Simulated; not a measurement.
# InP: which structure wins at one pressure, part 2 of 2

Aim: bring InP in several structures (rocksalt, CsCl, zincblende, wurtzite, NiAs) to one pressure and rank them by enthalpy. The pressure is set by scaling the first phase. Methods of the runs shown: LAPW. Companion runs by PAW are cited.

DFT PBE; a cell built from a prototype (rocksalt type), not taken from measurement.

### 5 Wurtzite at the cell that PAW relaxed, LAPW

input.yaml reads:

```yaml
crystal:
  lattice:
    - [3.5487045057, 0.0, 0.0]
    - [-1.7743522528, 3.0732682525, 0.0]
    - [0.0, 0.0, 6.3866594058]
  atoms:
    - { symbol: In, position: [0.3333333333, 0.6666666667, 0.0134940664] }
    - { symbol: In, position: [0.6666666667, 0.3333333333, 0.5134940664] }
    - { symbol: P, position: [0.3333333333, 0.6666666667, 0.3625059336] }
    - { symbol: P, position: [0.6666666667, 0.3333333333, 0.8625059336] }
kpoints:
  mp_grid: { grid: [10, 10, 5] }
scf:
  occupations: { method: fermi_dirac, width: 0.08 }
hamiltonian:
  xc: pbe
  pseudopotentials: { kind: all_electron, lapw: { basis_error: 0.0005 } }
output:
  forces: true
  stress: true
  eigenvalues: true
  populations: true
```

Started as:

```console
$ dft run input.yaml --threads 1 --pin off --max-ram 3584MiB --backend cpu --events-out ev --progress --plain --runs-dir out
```

Log, shortened:

```text
In: projections on atomic orbitals take those of the free atom 1s2 2s2 2p6 3s2 3p6 3d10 4s2 4p6 4d10 5s2 5p1, of charge +0.00 (hamiltonian.pseudopotentials.projection_atoms)
P: projections on atomic orbitals take those of the free atom 1s2 2s2 2p6 3s2 3p3, of charge +0.00 (hamiltonian.pseudopotentials.projection_atoms)
LAPW: plane waves up to 9.877 Å⁻¹, error target 5.0e-4 eV per atom; small_component_spin mean_spin; P in spheres of 0.993 Å, 13 of its electrons in bands, Dirac shells []; In in spheres of 1.236 Å, 31 of its electrons in bands, Dirac shells []
[...]
Pseudopotentials: kind: all_electron
Pseudopotential: In, LAPW, valence charge 31, Koelling and Harmon's equation, gaussian nucleus
Pseudopotential: P, LAPW, valence charge 13, Koelling and Harmon's equation, gaussian nucleus
Functional definition: PBE
[...]
Crystal: 4 atoms, lattice volume = 69.654 Å³
[...]
SCF converged after 9 iterations
Free energy (F): -338705.990478 eV
[...]
E sigma→0 (E₀):  -338705.989952 eV
Entropy (-TS):   -0.001051 eV (-0.263 meV/atom)
Fermi energy:    16.405392 eV
[...]
--- Forces (eV/Å), atoms counted from 1 ---
  atom   1  In     0.00000000     0.00000000    -0.00055379
  atom   2  In    -0.00000000    -0.00000000    -0.00055379
  atom   3  P      0.00000000     0.00000000     0.00055011
  atom   4  P     -0.00000000    -0.00000000     0.00055011
[...]
--- Stress (GPa, compression-positive) ---
       60.889210       0.000000      -0.000000
        0.000000      60.889210      -0.000000
       -0.000000      -0.000000      60.863362
  P = ⅓ Tr σ = 60.8806 GPa (608.806 kbar)
--- Band table (eV; the first three rows and the last of 42) ---
[...]
--- Löwdin populations: 4 sites ---
  site symbol       q [e]
     0     In     48.7155
     1     In     48.7155
     2      P     15.2310
     3      P     15.2310
  spilling = 0.000836 (of n_electrons = 128.000000)
```

Wall time 2.2 min (1 thread of Arm Neoverse V1, shared host); peak memory 0.59 GiB.

Result: pressure 60.88 GPa; gap on the k mesh 0.36 eV.

### 6 NiAs at the cell that PAW relaxed, LAPW

input.yaml reads:

```yaml
crystal:
  lattice:
    - [3.3623800988, 0.0, 0.0]
    - [-1.6811900494, 2.9119065827, 0.0]
    - [0.0, 0.0, 6.1205523268]
  atoms:
    - { symbol: In, position: [0.0, 0.0, 0.0] }
    - { symbol: In, position: [0.0, 0.0, 0.5] }
    - { symbol: P, position: [0.3333333333, 0.6666666667, 0.25] }
    - { symbol: P, position: [0.6666666667, 0.3333333333, 0.75] }
kpoints:
  mp_grid: { grid: [11, 11, 6] }
scf:
  occupations: { method: fermi_dirac, width: 0.08 }
hamiltonian:
  xc: pbe
  pseudopotentials: { kind: all_electron, lapw: { basis_error: 0.0005 } }
output:
  forces: true
  stress: true
  eigenvalues: true
  populations: true
```

Started as:

```console
$ dft run input.yaml --threads 1 --pin off --max-ram 3584MiB --backend cpu --events-out ev --progress --plain --runs-dir out
```

Log, shortened:

```text
In: projections on atomic orbitals take those of the free atom 1s2 2s2 2p6 3s2 3p6 3d10 4s2 4p6 4d10 5s2 5p1, of charge +0.00 (hamiltonian.pseudopotentials.projection_atoms)
P: projections on atomic orbitals take those of the free atom 1s2 2s2 2p6 3s2 3p3, of charge +0.00 (hamiltonian.pseudopotentials.projection_atoms)
LAPW: plane waves up to 8.653 Å⁻¹, error target 5.0e-4 eV per atom; small_component_spin mean_spin; P in spheres of 1.087 Å, 13 of its electrons in bands, Dirac shells []; In in spheres of 1.385 Å, 21 of its electrons in bands, Dirac shells []
[...]
Pseudopotentials: kind: all_electron
Pseudopotential: In, LAPW, valence charge 21, Koelling and Harmon's equation, gaussian nucleus
Pseudopotential: P, LAPW, valence charge 13, Koelling and Harmon's equation, gaussian nucleus
Functional definition: PBE
[...]
Crystal: 4 atoms, lattice volume = 59.926 Å³
[...]
SCF converged after 9 iterations
Free energy (F): -338706.057836 eV
[...]
E sigma→0 (E₀):  -338706.044345 eV
Entropy (-TS):   -0.026982 eV (-6.746 meV/atom)
Fermi energy:    18.912055 eV
[...]
--- Forces (eV/Å), atoms counted from 1 ---
  atom   1  In    -0.00000000     0.00000000     0.00000000
  atom   2  In     0.00000000     0.00000000     0.00000000
  atom   3  P      0.00000000     0.00000000     0.00000000
  atom   4  P      0.00000000    -0.00000000     0.00000000
[...]
--- Stress (GPa, compression-positive) ---
       60.922986       0.000000       0.000000
        0.000000      60.922986       0.000000
        0.000000       0.000000      60.890952
  P = ⅓ Tr σ = 60.9123 GPa (609.123 kbar)
--- Band table (eV; the first three rows and the last of 64) ---
[...]
--- Löwdin populations: 4 sites ---
  site symbol       q [e]
     0     In     48.7133
     1     In     48.7133
     2      P     15.2138
     3      P     15.2138
  spilling = 0.001139 (of n_electrons = 128.000000)
```

It took 61 s on 1 thread of Arm Neoverse V1, shared host; peak memory 0.61 GiB.

In short: pressure 60.91 GPa; no gap.

### 7 All runs together

Rows by PAW come from runs of the same series that aren't printed here.

Enthalpy per atom, H = F + pV at p = 61 GPa, from each method's lowest phase:

| method | start | space group, start → end | volume (Å³/atom) | pressure (GPa) | enthalpy (meV/atom) |
| --- | --- | --- | --- | --- | --- |
| LAPW | rocksalt | Fm-3m → Fm-3m | 14.877 | 61.0 | 0.0 |
| LAPW | CsCl | Pm-3m → Pm-3m | 14.001 | 61.0 | 5.5 |
| LAPW | zincblende | F-43m → F-43m | 17.581 | 61.0 | 1087.8 |
| LAPW, at PAW's cell | wurtzite | P6_3mc | 17.413 | 60.9 | 1074.5 |
| LAPW, at PAW's cell | NiAs | P6_3/mmc | 14.981 | 60.9 | 131.7 |
| PAW | rocksalt | Fm-3m → Fm-3m | 14.880 | 61.0 | 0.0 |
| PAW | CsCl | Pm-3m → Pm-3m | 14.001 | 61.0 | 5.2 |
| PAW | zincblende | F-43m → F-43m | 17.589 | 61.0 | 1088.6 |
| PAW | wurtzite | P6_3mc → P6_3mc | 17.413 | 61.0 | 1075.4 |
| PAW | NiAs | P6_3/mmc → P6_3/mmc | 14.981 | 61.0 | 132.0 |

### 8 What came out

What follows sums up all 2 parts.

```
     quantity                              value
     pressure                             61 GPa
lowest (LAPW)  rocksalt, 5.5 meV/atom under CsCl
 lowest (PAW)  rocksalt, 5.2 meV/atom under CsCl
```

In words: By LAPW the order is rocksalt < CsCl < NiAs < wurtzite < zincblende. By PAW the order is rocksalt < CsCl < NiAs < wurtzite < zincblende. The methods agree on the lowest phase. Only these structures were tried, with electrons smeared by 0.08 eV and without vibrations, so the true ground state may be another. The k meshes differ between phases and weren't tested, which can move differences by some meV.
